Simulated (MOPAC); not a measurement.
# C2H5ClF2Si (SMILES FC[SiH](F)CCl) at PM7

Aim: the adiabatic ionisation energy of C2H5ClF2Si at PM7, from 2 runs. 

The calculation is run with MOPAC 23.2.5.

1 further run of the same task is left out (set aside as unsound or not needed).

## (1) The system as given

C2H5ClF2Si has 11 atoms, charge 0, and is taken as a singlet. SMILES: `FC[SiH](F)CCl`. All atoms were displaced at random from a relaxed shape. The run starts from this shape.

Bond lengths: F1–C2 1.403 Å, C2–Si3 1.872 Å, Si3–F4 1.600 Å, Si3–C5 1.877 Å, C5–Cl6 1.776 Å, C2–H7 1.118 Å, C2–H8 1.114 Å, Si3–H9 1.486 Å, C5–H10 1.086 Å, C5–H11 1.109 Å. Some angles: F1–C2–Si3 111.0°, C2–Si3–F4 109.0°, C2–Si3–C5 108.8°, F4–Si3–C5 109.2°, Si3–C5–Cl6 106.6°, F1–C2–H7 107.4°, F1–C2–H8 108.8°, Si3–C2–H7 112.1°, Si3–C2–H8 112.0°, C2–Si3–H9 109.6°.

## (2) A geometry optimisation at PM7

input.mop

```
SINGLET CYCLES=300 GNORM=0.02 BONDS DISP PRECISE PM7 THREADS=1 AUX(PRECISION=6)
C2H5ClF2Si
FC[SiH](F)CCl
F -1.229538 1 -1.250367 1 1.306675 1
C -1.423124 1 -0.576595 1 0.091741 1
Si -0.143607 1 0.769515 1 -0.139267 1
F -0.379213 1 1.906985 1 0.960765 1
C 1.565155 1 0.028278 1 0.094867 1
Cl 1.812930 1 -1.110491 1 -1.245599 1
H -2.464549 1 -0.169673 1 0.097472 1
H -1.400770 1 -1.319912 1 -0.737680 1
H -0.306023 1 1.385979 1 -1.481756 1
H 1.645204 1 -0.511708 1 1.033921 1
H 2.356930 1 0.803996 1 0.047841 1
```

Started as:

```bash
mopac input.mop
```

input.out, shortened:

```text
MOPAC v23.2.5
PM7 CALCULATION RESULTS
[...]
 *  GNORM      - EXIT WHEN GRADIENT NORM DROPS BELOW 0.020
[...]
           Empirical Formula: C2 H5 F2 Si Cl  =    11 atoms
      MOLECULAR POINT GROUP   :   C1
[...]
 CYCLE:     1 TIME:   0.012 TIME LEFT:  2.00D  GRAD.:    77.109 HEAT: -167.4001
[...]
 CYCLE:    65 TIME:   0.004 TIME LEFT:  2.00D  GRAD.:     0.017 HEAT: -170.5459
[...]
     SCF FIELD WAS ACHIEVED
[...]
                              SUM =       -170.54585 KCAL/MOL = FINAL HEAT OF FORMATION
          TOTAL ENERGY            =      -1615.43158 EV
          ELECTRONIC ENERGY       =      -4757.98423 EV
          CORE-CORE REPULSION     =       3142.55266 EV
          COSMO AREA              =        138.92 SQUARE ANGSTROMS
          COSMO VOLUME            =        136.05 CUBIC ANGSTROMS
          GRADIENT NORM           =          0.01683          =       0.00507 PER ATOM
          IONIZATION POTENTIAL    =         10.865951 EV
          HOMO LUMO ENERGIES (EV) =        -10.866  0.046
          NO. OF FILLED LEVELS    =         19
          MOLECULAR WEIGHT        =        130.5968         POINT GROUP:  C1
[...]
                             CARTESIAN COORDINATES
   1    F       -0.981519433    -1.313320434     1.060703624
   2    C       -1.424073021    -0.543234621     0.030614239
   3   Si       -0.170025649     0.830058990    -0.125978305
   4    F       -0.389401041     1.863902041     1.036210519
   5    C        1.543775208     0.139540507     0.045185851
   6   Cl        1.682423634    -1.262943213    -1.041956591
   7    H       -2.461270234    -0.173694732     0.269239777
   8    H       -1.514407642    -1.185640921    -0.890196815
   9    H       -0.346998613     1.476888163    -1.425473881
  10    H        1.752903489    -0.229333485     1.078458771
  11    H        2.358553895     0.846156202    -0.227279839
           Empirical Formula: C2 H5 F2 Si Cl  =    11 atoms
[...]
              NET ATOMIC CHARGES AND DIPOLE CONTRIBUTIONS
  ATOM NO.   TYPE          CHARGE      No. of ELECS.   s-Pop       p-Pop       d-Pop
    1          F          -0.172652        7.1727     1.96700     5.20565
    2          C          -0.195879        4.1959     1.10313     3.09275
    3         Si           0.337443        3.6626     0.83270     2.57534     0.25452
    4          F          -0.323553        7.3236     1.92090     5.40266
    5          C          -0.324089        4.3241     1.09848     3.22561
    6         Cl          -0.115712        7.1157     1.98328     5.12648     0.00595
    7          H           0.161864        0.8381     0.83814
    8          H           0.164229        0.8358     0.83577
    9          H           0.102963        0.8970     0.89704
   10          H           0.187422        0.8126     0.81258
   11          H           0.177965        0.8220     0.82203
 DIPOLE           X         Y         Z       TOTAL
 POINT-CHG.    -0.540     0.711    -2.635     2.783
 HYBRID         0.151     0.017     1.436     1.444
 SUM           -0.390     0.728    -1.200     1.457
[...]
 * JOB ENDED NORMALLY *
[...]
```

It took 0.59 s on 1 thread of Arm Neoverse N1, shared host.

Steps, from the record of the run:

| step | energy from the first frame kept (eV) | largest force (eV/Å) |
| --- | --- | --- |
| 0 | 0.0000 | 2.1796 |
| 3 | -0.0933 | 1.0851 |
| 6 | -0.1091 | 0.6850 |
| 9 | -0.1244 | 0.1133 |
| 12 | -0.1268 | 0.0461 |
| 15 | -0.1279 | 0.0301 |
| 18 | -0.1288 | 0.0286 |
| 21 | -0.1299 | 0.0454 |
| 24 | -0.1328 | 0.0838 |
| 27 | -0.1346 | 0.0254 |
| 30 | -0.1350 | 0.0184 |
| 33 | -0.1352 | 0.0159 |
| 36 | -0.1353 | 0.0220 |
| 39 | -0.1356 | 0.0095 |
| 42 | -0.1358 | 0.0199 |
| 45 | -0.1361 | 0.0267 |
| 48 | -0.1363 | 0.0168 |
| 51 | -0.1364 | 0.0094 |
| 54 | -0.1364 | 0.0042 |
| 57 | -0.1364 | 0.0021 |
| 60 | -0.1364 | 0.0038 |
| 63 | -0.1364 | 0.0007 |
| 64 | -0.1364 | 0.0004 |

After the run. Bond lengths: F1–C2 1.360 Å, C2–Si3 1.866 Å, Si3–F4 1.571 Å, Si3–C5 1.856 Å, C5–Cl6 1.780 Å, C2–H7 1.127 Å, C2–H8 1.126 Å, Si3–H9 1.462 Å, C5–H10 1.117 Å, C5–H11 1.112 Å. Some angles: F1–C2–Si3 105.2°, C2–Si3–F4 109.2°, C2–Si3–C5 109.8°, F4–Si3–C5 107.8°, Si3–C5–Cl6 108.0°, F1–C2–H7 109.0°, F1–C2–H8 108.8°, Si3–C2–H7 113.3°, Si3–C2–H8 113.9°, C2–Si3–H9 108.6°.

## (3) The doublet cation: a geometry optimisation at PM7

job.mop

```
PM7 CYCLES=300 DISP GNORM=0.05 UHF DOUBLET CHARGE=1 AUX(PRECISION=9) THREADS=1
C2H5ClF2Si charge 1

F     -0.981519 +1    -1.313320 +1     1.060704 +1
C     -1.424073 +1    -0.543235 +1     0.030614 +1
Si    -0.170026 +1     0.830059 +1    -0.125978 +1
F     -0.389401 +1     1.863902 +1     1.036211 +1
C      1.543775 +1     0.139541 +1     0.045186 +1
Cl     1.682424 +1    -1.262943 +1    -1.041957 +1
H     -2.461270 +1    -0.173695 +1     0.269240 +1
H     -1.514408 +1    -1.185641 +1    -0.890197 +1
H     -0.346999 +1     1.476888 +1    -1.425474 +1
H      1.752903 +1    -0.229333 +1     1.078459 +1
H      2.358554 +1     0.846156 +1    -0.227280 +1
```

Started as:

```bash
mopac job.mop
```

job.out, shortened:

```text
MOPAC v23.2.5
PM7 CALCULATION RESULTS
[...]
 *  GNORM      - EXIT WHEN GRADIENT NORM DROPS BELOW 0.050
[...]
           Empirical Formula: C2 H5 F2 Si Cl  =    11 atoms
      MOLECULAR POINT GROUP   :   C1
[...]
 CYCLE:     1 TIME:   0.559 TIME LEFT:  2.00D  GRAD.:    84.134 HEAT:  73.56188
[...]
 CYCLE:   113 TIME:   0.008 TIME LEFT:  2.00D  GRAD.:     0.020 HEAT:  64.97047
[...]
     SCF FIELD WAS ACHIEVED
[...]
                              SUM =         64.97047 KCAL/MOL = FINAL HEAT OF FORMATION
          TOTAL ENERGY            =      -1605.21816 EV
          ELECTRONIC ENERGY       =      -4759.03368 EV
          CORE-CORE REPULSION     =       3153.81551 EV
          COSMO AREA              =        137.55 SQUARE ANGSTROMS
          COSMO VOLUME            =        133.40 CUBIC ANGSTROMS
          GRADIENT NORM           =          0.02020          =       0.00609 PER ATOM
          IONIZATION POTENTIAL    =         16.570905 EV
          ALPHA SOMO LUMO (EV)    =        -16.571 -5.462
          BETA  SOMO LUMO (EV)    =        -16.651 -9.533
          NO. OF ALPHA ELECTRONS  =         19
          NO. OF BETA  ELECTRONS  =         18
          MOLECULAR WEIGHT        =        130.5968         POINT GROUP:  C1
[...]
              NET ATOMIC CHARGES AND DIPOLE CONTRIBUTIONS
  ATOM NO.   TYPE          CHARGE      No. of ELECS.   s-Pop       p-Pop       d-Pop
    1          F          -0.176047        7.1760     1.96598     5.21006
    2          C          -0.202803        4.2028     1.10464     3.09816
    3         Si           0.444343        3.5557     0.84963     2.44754     0.25848
    4          F          -0.249821        7.2498     1.91904     5.33078
    5          C          -0.510129        4.5101     1.13094     3.37919
    6         Cl           0.632581        6.3674     1.97623     4.38254     0.00865
    7          H           0.195823        0.8042     0.80418
    8          H           0.208989        0.7910     0.79101
    9          H           0.146907        0.8531     0.85309
   10          H           0.253146        0.7469     0.74685
   11          H           0.257011        0.7430     0.74299
 DIPOLE           X         Y         Z       TOTAL
 POINT-CHG.     3.101    -1.402    -1.789     3.844
 HYBRID         0.614     0.437     1.203     1.419
 SUM            3.714    -0.965    -0.586     3.882
[...]
                    (S**2)  =    0.751672
[...]
 * JOB ENDED NORMALLY *
[...]
```

Run time: 2 s. Hardware: 1 thread of Arm Neoverse N1, shared host.

The path in brief:

| step | energy from the first frame kept (eV) | largest force (eV/Å) |
| --- | --- | --- |
| 0 | 0.0000 | 2.6605 |
| 5 | -0.2226 | 1.5583 |
| 10 | -0.2650 | 0.2283 |
| 15 | -0.2803 | 0.0830 |
| 20 | -0.2982 | 0.1344 |
| 25 | -0.3127 | 0.1376 |
| 30 | -0.3190 | 0.0786 |
| 35 | -0.3223 | 0.1227 |
| 40 | -0.3233 | 0.0311 |
| 45 | -0.3240 | 0.0463 |
| 50 | -0.3257 | 0.0724 |
| 55 | -0.3300 | 0.1224 |
| 60 | -0.3339 | 0.1752 |
| 65 | -0.3394 | 0.2300 |
| 70 | -0.3422 | 0.1724 |
| 75 | -0.3504 | 0.1870 |
| 80 | -0.3598 | 0.5730 |
| 85 | -0.3696 | 0.0630 |
| 90 | -0.3717 | 0.0521 |
| 95 | -0.3722 | 0.0213 |
| 100 | -0.3725 | 0.0178 |
| 105 | -0.3726 | 0.0035 |
| 110 | -0.3726 | 0.0014 |
| 112 | -0.3726 | 0.0005 |

After the run. Bond lengths: F1–C2 1.360 Å, C2–Si3 1.854 Å, Si3–F4 1.550 Å, Si3–C5 1.954 Å, C5–Cl6 1.653 Å, C2–H7 1.134 Å, C2–H8 1.136 Å, Si3–H9 1.469 Å, C5–H10 1.133 Å, C5–H11 1.134 Å. Some angles: F1–C2–Si3 104.8°, C2–Si3–F4 110.5°, C2–Si3–C5 107.7°, F4–Si3–C5 105.3°, Si3–C5–Cl6 110.6°, F1–C2–H7 109.5°, F1–C2–H8 109.3°, Si3–C2–H7 114.3°, Si3–C2–H8 114.3°, C2–Si3–H9 111.8°.

## (4) Summary of results

Level: PM7.

| quantity | value |
| --- | --- |
| run 1, PM7: total energy at the end | -59.36602 Eh |
| run 1, PM7: dipole moment | 1.46 D |
| run 1, PM7: HOMO energy | -10.87 eV |
| run 1, PM7: LUMO energy | 0.05 eV |
| run 1, PM7: HOMO–LUMO gap | 10.91 eV |
| run 1, PM7: dispersion energy | -2.97 kJ/mol |
| run 1, PM7: heat of formation | -170.5 kcal/mol |
| doublet cation: total energy at the end | -58.99068 Eh |
| doublet cation: HOMO energy (over α and β) | -16.57 eV |
| doublet cation: LUMO energy (over α and β) | -9.53 eV |
| doublet cation: dispersion energy | -3.01 kJ/mol |
| doublet cation: heat of formation | 65.0 kcal/mol |
| doublet cation: ⟨S²⟩ | 0.752 |
| adiabatic ionisation energy (to the doublet cation, no zero-point term) | 10.213 eV |

**Reading.** The adiabatic ionisation energy (to the doublet cation, no zero-point term) is 10.21 eV (985 kJ/mol). The optimisation (run 1, PM7) took 64 steps and changed the energy by -0.136 eV. The optimisation (doublet cation) took 112 steps and changed the energy by -0.373 eV.
